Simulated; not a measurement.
# Si2H6 + SiH4O: a complex and its separated parts

The complex below is one end of an elementary step. How strongly is it bound against its free parts?

Computed with an electronic-structure code, Gaussian basis. Level: PBE0-D4/def2-TZVP structures, single points in def2-TZVPP, no counterpoise correction.

Levels: SPW92, PBE-D4, BLYP-D4, r2SCAN-D4, B97M-V, PBE0-D4, B3LYP-D4, r2SCAN0-D4, BHLYP-D4, CAM-B3LYP-D4, wB97X-V, wB97M-V, B2PLYP, PBE-QIDH, RPA on PBE, Hartree-Fock, MP2, CCSD, CCSD(T).

Correlated methods freeze the cores. B3LYP uses VWN-RPA correlation. B2PLYP carries no dispersion term here.

94 further runs of the same task are left out: 94 set aside as unsound or not needed.

**1. Starting geometry**

The complex: 14 atoms, charge 0, spin multiplicity 1.

Atoms are counted from 1 here; the program's logs count them from 0.

Bond lengths: Si1–H2 1.490 Å, Si1–H3 1.486 Å, Si1–H4 1.488 Å, Si1–Si5 2.340 Å, Si5–H9 1.488 Å, Si5–H10 1.486 Å, Si5–H11 1.487 Å, H6–O7 0.959 Å, O7–Si8 1.646 Å, Si8–H12 1.481 Å, Si8–H13 1.490 Å, Si8–H14 1.490 Å. Angles: H2–Si1–H3 108.1°, H2–Si1–H4 107.4°, H2–Si1–Si5 111.0°, H3–Si1–H4 108.9°, H3–Si1–Si5 111.2°, H4–Si1–Si5 110.1°, Si1–Si5–H9 108.9°, Si1–Si5–H10 111.1°, Si1–Si5–H11 110.0°, H9–Si5–H10 108.8°, H9–Si5–H11 108.8°, H10–Si5–H11 109.3°, H6–O7–Si8 117.1°, O7–Si8–H12 106.0°, O7–Si8–H13 111.9°, O7–Si8–H14 111.8°, H12–Si8–H13 109.8°, H12–Si8–H14 109.8° and more.

As a file:

```
Si   -1.57584    0.07908    0.95081
H    -1.24801   -1.00874   -0.01384
H    -2.29521    1.15032    0.21318
H    -2.48764   -0.49626    1.97576
Si    0.36088    0.90586    1.97040
H    -0.60080   -1.84376   -2.05189
O     0.17591   -1.58455   -2.55018
Si    1.11261   -0.39100   -1.91219
H    -0.02952    1.82060    3.07705
H     1.19559    1.65919    0.99957
H     1.15695   -0.21576    2.53465
H     2.19950   -0.15942   -2.89064
H     1.69377   -0.78269   -0.59735
H     0.34171    0.86721   -1.70541
```

Its parts: Si2H6 holds atoms 1, 2, 3, 4, 5, 9, 10, 11; SiH4O holds atoms 6, 7, 8, 12, 13, 14. Each part counts its atoms afresh in its own runs.

**2. Relaxing Si2H6 alone**

Contents of relax-a/in.yaml:

```yaml
crystal:
  periodic: [false, false, false]
  atoms:
    - {symbol: Si, position_ang: [-1.575838, 0.079083, 0.950807]}
    - {symbol: H, position_ang: [-1.248013, -1.008743, -0.013842]}
    - {symbol: H, position_ang: [-2.295214, 1.150321, 0.213181]}
    - {symbol: H, position_ang: [-2.487640, -0.496256, 1.975756]}
    - {symbol: Si, position_ang: [0.360883, 0.905860, 1.970400]}
    - {symbol: H, position_ang: [-0.029524, 1.820602, 3.077047]}
    - {symbol: H, position_ang: [1.195592, 1.659188, 0.999569]}
    - {symbol: H, position_ang: [1.156946, -0.215756, 2.534648]}
basis:
  gaussian: {orbitals: def2-TZVP}
hamiltonian: {xc: pbe0, dispersion: d4}
relax: {f_tol: 0.005, max_steps: 200}
```

Started as:

```
> dft run in.yaml --threads 8 --pin off --events-out ev --progress --plain --max-ram 19148MiB
```

Further steps of the session: Relaxing SiH4O alone; SPW92/def2-TZVPP; PBE-D4/def2-TZVPP; BLYP-D4/def2-TZVPP; r2SCAN-D4/def2-TZVPP; B97M-V/def2-TZVPP; PBE0-D4/def2-TZVPP; B3LYP-D4/def2-TZVPP; r2SCAN0-D4/def2-TZVPP; BHLYP-D4/def2-TZVPP; CAM-B3LYP-D4/def2-TZVPP; wB97X-V/def2-TZVPP; wB97M-V/def2-TZVPP; B2PLYP/def2-TZVPP; PBE-QIDH/def2-TZVPP; RPA on PBE/def2-TZVPP; CCSD(T)/def2-TZVPP; MP2/def2-QZVPP; Vibrations of Si2H6; Vibrations of SiH4O.

What does the calculation give? Wanted: complex less parts, CCSD(T)/def2-TZVPP; with zero-point energy; largest T1 diagnostic.

As calculated:

| quantity | value |
| --- | --- |
| complex less parts, CCSD(T)/def2-TZVPP | -1.85 kcal/mol |
| with zero-point energy | -1.12 kcal/mol |
| largest T1 diagnostic | 0.013 |

**Reading.** At CCSD(T) the complex lies 1.85 kcal/mol below its parts. Among the functionals r2SCAN-D4 lands nearest to CCSD(T) (-0.35 kcal/mol) and SPW92 farthest (-2.25 kcal/mol). wB97X-V is as near within the digits shown. Mean unsigned error by rung: LDA 2.25, GGA 0.77, meta-GGA 0.48, hybrid 0.65, range-separated hybrid 0.47, double hybrid 1.11 kcal/mol. PBE-D4 gives a relative energy 0.94 kcal/mol too low, an error of 51 % of the reference. No counterpoise was applied, and triple zeta lacks some correlation, so the CCSD(T) reference has a basis error of its own, and close matches with it are partly luck.

Run times: 160 of the runs behind this (inputs of 2 to 14 atoms) needed 0.1 s to 3.4 min of wall time each (median 1.8 s), on 8 threads of Arm Neoverse V1. Of these: CCSD(T)/def2-QZVPP (2 atoms), 0.2 s; BHLYP-D4/def2-TZVPP (7 runs, 2 to 14 atoms), 0.1 to 2.3 s each; CAM-B3LYP-D4/def2-TZVPP (7 runs, 2 to 14 atoms), 0.15 to 2.7 s each; wB97X-V/def2-TZVPP (7 runs, 2 to 14 atoms), 0.15 to 6 s each; MP2/def2-QZVPP (6 runs, 6 to 14 atoms), 1.4 to 19 s each; PBE0-D4/def2-TZVP (2 runs, 14 atoms), 3.4 min each. The times give a sense of scale, and aren't a controlled comparison. The hosts were shared, and the program was a development build.
